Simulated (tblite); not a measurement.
# CH3AuS (SMILES C[S][Au]), step by step

Wanted: a geometry optimisation (GFN2-xTB), then vibrational wavenumbers, then energy and one-electron properties, then the response to a field of CH3AuS. The job is set up through a Python script.

Program for the calculation: tblite 0.8.0.

4 further runs of the same task are left out: 4 set aside as unsound or not needed.

**1. The molecule**

CH3AuS: 6 atoms, total charge 0, spin state singlet. As SMILES, `C[S][Au]`. Geometry: embedded from SMILES. The run starts from this shape.

Bond lengths: C1–S2 1.810 Å, S2–Au3 2.542 Å, C1–H4 1.095 Å, C1–H5 1.115 Å, C1–H6 1.120 Å. Angles: C1–S2–Au3 107.5°, S2–C1–H4 113.3°, S2–C1–H5 105.1°, S2–C1–H6 105.6°, H4–C1–H5 113.7°, H4–C1–H6 113.5°, H5–C1–H6 104.8°.

**2. A structure relaxation at GFN2-xTB (run 1)**

xtb_job.py

```python
# GFN2-xTB geometry optimisation
import json
import numpy as np
from tblite.interface import Calculator
from rdkit import Chem
from rdkit.Chem import AllChem
from scipy.optimize import minimize

rdmol = Chem.AddHs(Chem.MolFromSmiles('C[S][Au]'))
AllChem.EmbedMolecule(rdmol, randomSeed=9689)
AllChem.MMFFOptimizeMolecule(rdmol, maxIters=200)
symbols = [a.GetSymbol() for a in rdmol.GetAtoms()]
numbers = np.array([a.GetAtomicNum() for a in rdmol.GetAtoms()])
positions = rdmol.GetConformer().GetPositions() / 0.52917721

calc = Calculator("GFN2-xTB", numbers, positions, charge=0, uhf=0)
calc.set("verbosity", 0)
calc.set("accuracy", 0.1)
last, frames, energies, grads = [None], [], [], []

def fun(x):
    calc.update(x.reshape(-1, 3))
    last[0] = calc.singlepoint(last[0])
    return float(last[0].get('energy')), last[0].get('gradient').ravel()

def show(x):
    e, g = fun(x)
    frames.append(x.reshape(-1, 3).tolist())
    energies.append(e)
    grads.append(g.reshape(-1, 3).tolist())
    print(f"{len(energies) - 1:4d} {e:16.9f} {np.abs(g).max():12.3e} {np.linalg.norm(g):12.3e}")

print("step      energy/Eh       max grad     grad norm")
show(positions.ravel())
opt = minimize(fun, positions.ravel(), jac=True, method="BFGS", callback=show, options={"gtol": 0.0001, "maxiter": 500})
print("converged:", opt.success, "-", opt.message)
fun(opt.x)
result = last[0]
final = opt.x.reshape(-1, 3)
print("final geometry (angstrom)")
for s, p in zip(symbols, final * 0.529177210903):
    print(f"{s:<2} {p[0]:12.6f} {p[1]:12.6f} {p[2]:12.6f}")
print(f"Energy: {result.get('energy'):.8f} Eh")
eps = np.atleast_2d(result.get("orbital-energies")) * 27.211386
occ = np.atleast_2d(result.get("orbital-occupations"))
filled = occ.sum(axis=0) if eps.shape[0] == 1 else occ[0]
homo = np.nonzero(filled > 0.5)[0].max()
print("  MO   occupation   energy/eV")
for i in range(max(0, homo - 4), min(eps.shape[1], homo + 5)):
    print(f"{i + 1:4d} {filled[i]:10.4f} {eps[0, i]:12.4f}")
mu = result.get("dipole") * 2.541746
print(f"Dipole moment: {np.linalg.norm(mu):.4f} D, components " + " ".join(f"{c:.4f}" for c in mu))
q = result.get("charges")
print("Charges:", " ".join(f"{s}{i + 1}={c:+.4f}" for i, (s, c) in enumerate(zip(symbols, q))))
out = {k: np.asarray(result.get(k)).tolist() for k in ("energy", "gradient", "charges", "dipole", "orbital-energies", "orbital-occupations")}
out.update(symbols=symbols, positions=(positions * 0.529177210903).tolist(), final=final.tolist(), frames=frames, step_energies=energies, grads=grads, success=bool(opt.success))
json.dump(out, open("results.json", "w"))
```

Started as:

```
$ python xtb_job.py
```

What it wrote:

```text
[17:28:52] UFFTYPER: Unrecognized atom type: Au6+3 (2)
step      energy/Eh       max grad     grad norm
   0    -10.767590372    3.507e-02    5.958e-02
   1    -10.770524127    2.306e-02    4.203e-02
   2    -10.774353157    1.846e-02    3.973e-02
   3    -10.776473023    2.357e-02    4.053e-02
   4    -10.778693062    1.226e-02    2.562e-02
   5    -10.779233338    8.752e-03    1.502e-02
   6    -10.779592232    5.821e-03    1.126e-02
   7    -10.779770031    7.217e-03    1.180e-02
   8    -10.780037348    5.887e-03    1.059e-02
   9    -10.780213513    3.829e-03    6.285e-03
  10    -10.780251455    1.699e-03    3.170e-03
  11    -10.780263971    1.155e-03    2.103e-03
  12    -10.780270230    9.841e-04    1.996e-03
  13    -10.780278996    1.282e-03    1.809e-03
  14    -10.780283772    9.358e-04    1.369e-03
  15    -10.780286212    4.062e-04    1.119e-03
  16    -10.780288592    5.629e-04    1.266e-03
  17    -10.780292420    9.848e-04    1.712e-03
  18    -10.780298514    1.578e-03    2.182e-03
  19    -10.780307196    1.810e-03    2.333e-03
  20    -10.780313652    1.267e-03    1.813e-03
  21    -10.780318032    5.276e-04    1.209e-03
  22    -10.780320263    5.407e-04    1.023e-03
  23    -10.780321848    5.006e-04    8.917e-04
  24    -10.780322981    4.035e-04    7.406e-04
  25    -10.780323910    3.061e-04    7.019e-04
  26    -10.780324867    3.692e-04    7.827e-04
  27    -10.780326027    3.720e-04    8.849e-04
  28    -10.780327479    5.224e-04    9.820e-04
  29    -10.780329513    6.971e-04    1.176e-03
  30    -10.780332726    7.667e-04    1.531e-03
  31    -10.780337743    9.087e-04    1.878e-03
  32    -10.780343996    1.054e-03    1.771e-03
  33    -10.780347266    6.260e-04    1.058e-03
  34    -10.780348435    2.600e-04    5.058e-04
  35    -10.780348829    2.356e-04    4.440e-04
  36    -10.780349173    2.499e-04    4.775e-04
  37    -10.780349683    3.047e-04    4.620e-04
  38    -10.780350077    2.013e-04    2.873e-04
  39    -10.780350193    5.911e-05    9.300e-05
converged: True - Optimization terminated successfully.
final geometry (angstrom)
C     -0.629045    -0.076881     0.000116
S      0.732124     1.126826    -0.123712
Au     2.610712    -0.180718     0.059308
H     -1.542774     0.504613    -0.083337
H     -0.598649    -0.580697     0.961013
H     -0.572367    -0.793143    -0.813389
Energy: -10.78035019 Eh
  MO   occupation   energy/eV
   8     2.0000     -11.3671
   9     2.0000     -11.3671
  10     2.0000     -11.2722
  11     2.0000     -10.6913
  12     2.0000      -9.5054
  13     0.0000      -6.8452
  14     0.0000      -4.5806
  15     0.0000      -0.0072
  16     0.0000       0.1291
Dipole moment: 3.8821 D, components 1.7085 -3.4585 0.4368
Charges: C1=-0.0316 S2=-0.3730 Au3=+0.2699 H4=+0.0574 H5=+0.0387 H6=+0.0386
```

Run time: 0.83 s. Hardware: 1 thread of Arm Neoverse V2, shared host; peak memory 0.13 GiB.

Steps, from the record of the run:

```
step  energy from the first frame kept (eV)  largest force (eV/Å)
   0                                 0.0000                2.0010
   2                                -0.1840                1.0652
   4                                -0.3021                0.7108
   6                                -0.3266                0.3412
   8                                -0.3387                0.3752
  10                                -0.3445                0.0930
  12                                -0.3450                0.0653
  14                                -0.3454                0.0482
  16                                -0.3455                0.0374
  18                                -0.3458                0.0818
  20                                -0.3462                0.0658
  22                                -0.3464                0.0360
  24                                -0.3465                0.0257
  26                                -0.3465                0.0238
  28                                -0.3466                0.0328
  30                                -0.3467                0.0446
  32                                -0.3470                0.0581
  34                                -0.3472                0.0151
  36                                -0.3472                0.0135
  38                                -0.3472                0.0107
  39                                -0.3472                0.0032
```

After the run. Bond lengths: C1–S2 1.821 Å, S2–Au3 2.296 Å, C1–H4 1.086 Å, C1–H5 1.085 Å, C1–H6 1.085 Å. Angles: C1–S2–Au3 103.3°, S2–C1–H4 105.6°, S2–C1–H5 110.2°, S2–C1–H6 110.3°, H4–C1–H5 109.9°, H4–C1–H6 109.9°, H5–C1–H6 110.8°.

**3. Vibrational wavenumbers at GFN2-xTB (run 2)**

start.xyz

```xyz
6

C     -0.629045    -0.076881     0.000116
S      0.732124     1.126826    -0.123712
Au     2.610712    -0.180718     0.059308
H     -1.542774     0.504613    -0.083337
H     -0.598649    -0.580697     0.961013
H     -0.572367    -0.793143    -0.813389
```

xtb_job.py

```python
import json
import numpy as np
from tblite.interface import Calculator
from tblite.interface import symbols_to_numbers
from ase.data import atomic_masses

symbols = list(map(str, np.loadtxt("start.xyz", skiprows=2, usecols=0, dtype=str, ndmin=1)))
numbers = np.array(symbols_to_numbers(symbols))
positions = np.loadtxt("start.xyz", skiprows=2, usecols=(1, 2, 3), ndmin=2) / 0.52917721

calc = Calculator("GFN2-xTB", numbers, positions, charge=0, uhf=0)
calc.set("verbosity", 0)
calc.set("accuracy", 0.1)
res = calc.singlepoint()
h = 0.005  # bohr
n = positions.size
H, D = np.zeros((n, n)), np.zeros((n, 3))
for a in range(n):
    g, d = [], []
    for sign in (1, -1):
        x = positions.ravel().copy()
        x[a] += sign * h
        calc.update(x.reshape(-1, 3))
        y = calc.singlepoint()
        g.append(y.get('gradient').ravel())
        d.append(y.get('dipole'))
    H[a], D[a] = (g[0] - g[1]) / (2 * h), (d[0] - d[1]) / (2 * h)
mass = np.repeat(atomic_masses[numbers], 3)
H = (H + H.T) / 2 / np.sqrt(np.outer(mass, mass))
# project out translations and rotations
com = positions - atomic_masses[numbers] @ positions / atomic_masses[numbers].sum()
T = [np.tile(v, len(numbers)) for v in np.eye(3)] + [np.cross(com, v).ravel() for v in np.eye(3)]
U, sv, _ = np.linalg.svd((np.array(T) * np.sqrt(mass)).T)
Q = U[:, (sv > 1e-3 * sv.max()).sum():]
w, V = np.linalg.eigh(Q.T @ H @ Q)
freq = np.sign(w) * np.sqrt(np.abs(w)) * 5140.487
inten = (((Q @ V).T / np.sqrt(mass)) @ D) ** 2
inten = inten.sum(axis=1) * 974.88
print(f"E = {res.get('energy'):.8f} Eh, max gradient {np.abs(res.get('gradient')).max():.2e} Eh/bohr")
print("mode   frequency/cm^-1   IR/(km/mol)")
for i, (v, s) in enumerate(zip(freq, inten), 1):
    print(f"{i:4d} {v:14.2f} {s:14.3f}")
zpe = freq[freq > 0].sum() / 2 / 219474.63
print(f"imaginary modes: {(freq < -10).sum()}, zero-point energy {zpe:.6f} Eh = {zpe * 2625.4996:.4f} kJ/mol")
out = {k: np.asarray(res.get(k)).tolist() for k in ("energy", "gradient", "charges", "dipole", "orbital-energies", "orbital-occupations")}
out.update(symbols=symbols, positions=(positions * 0.529177210903).tolist(), frequencies=freq.tolist(), intensities=inten.tolist(), zpe=zpe)
json.dump(out, open("results.json", "w"))
```

Started as:

```
$ python xtb_job.py
```

What it wrote:

```text
E = -10.78035019 Eh, max gradient 5.93e-05 Eh/bohr
mode   frequency/cm^-1   IR/(km/mol)
   1         165.50          1.934
   2         177.10          0.662
   3         306.71          0.243
   4         722.61          9.050
   5         940.92          0.026
   6         960.88          8.596
   7        1318.94          5.154
   8        1456.60          4.098
   9        1458.18          6.338
  10        3028.93          6.381
  11        3031.86         14.683
  12        3041.91          3.401
imaginary modes: 0, zero-point energy 0.037841 Eh = 99.3506 kJ/mol
```

Wall time 0.24 s (1 thread of Arm Neoverse V2, shared host).

**4. Energy and one-electron properties at GFN2-xTB (run 3)**

start.xyz is that of step 3.

script.py

```python
# GFN2-xTB single point with population analysis
import json
import numpy as np
from tblite.interface import Calculator
from tblite.interface import symbols_to_numbers

symbols = list(map(str, np.loadtxt("start.xyz", skiprows=2, usecols=0, dtype=str, ndmin=1)))
numbers = np.array(symbols_to_numbers(symbols))
positions = np.loadtxt("start.xyz", skiprows=2, usecols=(1, 2, 3), ndmin=2) / 0.5291772

calculator = Calculator("GFN2-xTB", numbers, positions, charge=0, uhf=0)
calculator.add("bond-orders")
calculator.add("molecular-multipoles")
wfn = calculator.singlepoint()

thr = 0.2
print(f"total energy: {wfn.get('energy') * 2625.4996:.8f} kJ/mol")
eps = np.atleast_2d(wfn.get("orbital-energies")) * 27.211386
occ = np.atleast_2d(wfn.get("orbital-occupations"))
filled = occ.sum(axis=0) if eps.shape[0] == 1 else occ[0]
homo = np.nonzero(filled > 0.5)[0].max()
print("  MO   occupation   energy/eV")
for i in range(max(0, homo - 4), min(eps.shape[1], homo + 5)):
    print(f"{i + 1:4d} {filled[i]:10.4f} {eps[0, i]:12.4f}")
mu = wfn.get("dipole") * 2.541746
print(f"|mu|: {np.linalg.norm(mu):.4f} D, components " + " ".join(f"{c:.4f}" for c in mu))
q = wfn.get("charges")
print("atom     charge    atomic energy/Eh")
for i, (s, e) in enumerate(zip(symbols, wfn.get("energies"))):
    print(f"{s:<2}{i + 1:<3} {q[i]:9.4f} {e:14.6f}")
bo = wfn.get("bond-orders")
bo = bo[..., 0] if bo.ndim == 3 else bo
print("Wiberg-Mayer bond orders above {}:".format(thr))
for i in range(len(symbols)):
    for k in range(i):
        if bo[i, k] > thr:
            print(f"  {symbols[k]}{k + 1}-{symbols[i]}{i + 1}  {bo[i, k]:.3f}")
print("traceless quadrupole (xx xy yy xz yz zz, e bohr^2):", np.round(wfn.get("quadrupole"), 4))
out = {k: np.asarray(wfn.get(k)).tolist() for k in ("energy", "gradient", "charges", "dipole", "orbital-energies", "orbital-occupations", "bond-orders", "energies", "quadrupole")}
out.update(symbols=symbols, positions=(positions * 0.529177210903).tolist())
json.dump(out, open("results.json", "w"))
```

Started as:

```
$ python script.py
```

What it wrote:

```text
------------------------------------------------------------
  cycle        total energy    energy error   density error
------------------------------------------------------------
      1     -10.70555211799  -1.0768679E+01   2.7025207E-01
      2     -10.77820981575  -7.2657698E-02   1.1561788E-01
      3     -10.77992665618  -1.7168404E-03   5.9355782E-02
      4     -10.78023290899  -3.0625281E-04   1.1547636E-02
      5     -10.78034253676  -1.0962777E-04   6.3709408E-03
      6     -10.78035008359  -7.5468238E-06   9.5179760E-04
      7     -10.78035007529   8.2942240E-09   3.4478460E-04
      8     -10.78035017244  -9.7148673E-08   1.6225890E-04
      9     -10.78035019143  -1.8983622E-08   4.4575982E-05
     10     -10.78035019264  -1.2104504E-09   1.7072823E-05
------------------------------------------------------------

 total:                                   0.002 sec
total energy: -28303.80511863 kJ/mol
  MO   occupation   energy/eV
   8     2.0000     -11.3672
   9     2.0000     -11.3671
  10     2.0000     -11.2723
  11     2.0000     -10.6913
  12     2.0000      -9.5054
  13     0.0000      -6.8452
  14     0.0000      -4.5806
  15     0.0000      -0.0072
  16     0.0000       0.1290
|mu|: 3.8819 D, components 1.7084 -3.4583 0.4368
atom     charge    atomic energy/Eh
C 1     -0.0316      -2.125369
S 2     -0.3730      -3.417614
Au3      0.2698      -3.766025
H 4      0.0574      -0.485569
H 5      0.0387      -0.492884
H 6      0.0386      -0.492890
Wiberg-Mayer bond orders above 0.2:
  C1-S2  1.011
  S2-Au3  1.003
  C1-H4  0.982
  C1-H5  0.989
  C1-H6  0.989
traceless quadrupole (xx xy yy xz yz zz, e bohr^2): [ 9.9684 -9.4745 -6.7718  1.4756  0.8991 -3.1966]
```

It took 0.18 s on 1 thread of Arm Neoverse V2, shared host.

Atomic charges (e):

```
atom  Mulliken
  C1    -0.032
  S2    -0.373
 Au3    +0.270
  H4    +0.057
  H5    +0.039
  H6    +0.039
```

**5. The response to a field at GFN2-xTB (run 4)**

input.xyz

```xyz
6
start geometry
C     -0.629045    -0.076881     0.000116
S      0.732124     1.126826    -0.123712
Au     2.610712    -0.180718     0.059308
H     -1.542774     0.504613    -0.083337
H     -0.598649    -0.580697     0.961013
H     -0.572367    -0.793143    -0.813389
```

run.py

```python
import json
import numpy as np
from tblite.interface import Calculator
from tblite.library import ffi
from tblite.interface import symbols_to_numbers

symbols = list(map(str, np.loadtxt("input.xyz", skiprows=2, usecols=0, dtype=str, ndmin=1)))
numbers = np.array(symbols_to_numbers(symbols))
positions = np.loadtxt("input.xyz", skiprows=2, usecols=(1, 2, 3), ndmin=2) / 0.52917721

def dipole(field):
    calc = Calculator("GFN2-xTB", numbers, positions, charge=0, uhf=0)
    calc.set("verbosity", 0)
    calc.set("accuracy", 0.01)
    calc.add("electric-field", ffi.new("double[3]", list(field)))
    return calc.singlepoint()

F = 0.001  # field step, atomic units
wfn = dipole([0.0, 0.0, 0.0])
alpha = np.array([(dipole(F * v).get('dipole') - dipole(-F * v).get('dipole')) / (2 * F) for v in np.eye(3)])
print(f"E = {wfn.get('energy'):.8f} Eh")
print("polarizability tensor (bohr^3)")
for row in alpha:
    print("".join(f"{v:12.4f}" for v in row))
w = np.linalg.eigvalsh((alpha + alpha.T) / 2)
print("principal values", np.round(w, 3), " isotropic %.3f" % w.mean())
out = {k: np.asarray(wfn.get(k)).tolist() for k in ("energy", "gradient", "charges", "dipole", "orbital-energies", "orbital-occupations")}
out.update(symbols=symbols, positions=(positions * 0.529177210903).tolist(), alpha=alpha.tolist())
json.dump(out, open("results.json", "w"))
```

Started as:

```
$ python run.py
```

What it wrote:

```text
E = -10.78035019 Eh
polarizability tensor (bohr^3)
     76.5361    -11.2834      1.8246
    -11.2848     58.8899     -2.0006
      1.8247     -2.0005     43.7450
principal values [43.48  53.489 82.202]  isotropic 59.724
```

It took 0.18 s on 1 thread of Arm Neoverse V2, shared host.

**6. Summary of results**

| quantity | value |
| --- | --- |
| run 1, GFN2-xTB: total energy at the end | -10.78035 Eh |
| run 1, GFN2-xTB: dipole moment | 3.88 D |
| run 1, GFN2-xTB: HOMO energy | -9.51 eV |
| run 1, GFN2-xTB: LUMO energy | -6.85 eV |
| run 1, GFN2-xTB: HOMO–LUMO gap | 2.66 eV |
| run 2, GFN2-xTB: largest force on an atom | 0.003 eV/Å |
| run 2, GFN2-xTB: lowest harmonic wavenumber | 166 cm⁻¹ |
| run 2, GFN2-xTB: highest harmonic wavenumber | 3042 cm⁻¹ |
| run 2, GFN2-xTB: zero-point energy | 99.4 kJ/mol |
| run 4, GFN2-xTB: mean static polarisability | 59.7 bohr³ |

In words: The optimisation (run 1, GFN2-xTB) took 39 steps and changed the energy by -0.347 eV. All 12 modes (run 2, GFN2-xTB) are real, so the shape is a minimum at this level. Mulliken charges (run 2, GFN2-xTB) run from -0.37 on S2 to +0.27 on Au3. Mulliken charges (run 3, GFN2-xTB) run from -0.37 on S2 to +0.27 on Au3. Mulliken charges (run 4, GFN2-xTB) run from -0.37 on S2 to +0.27 on Au3.
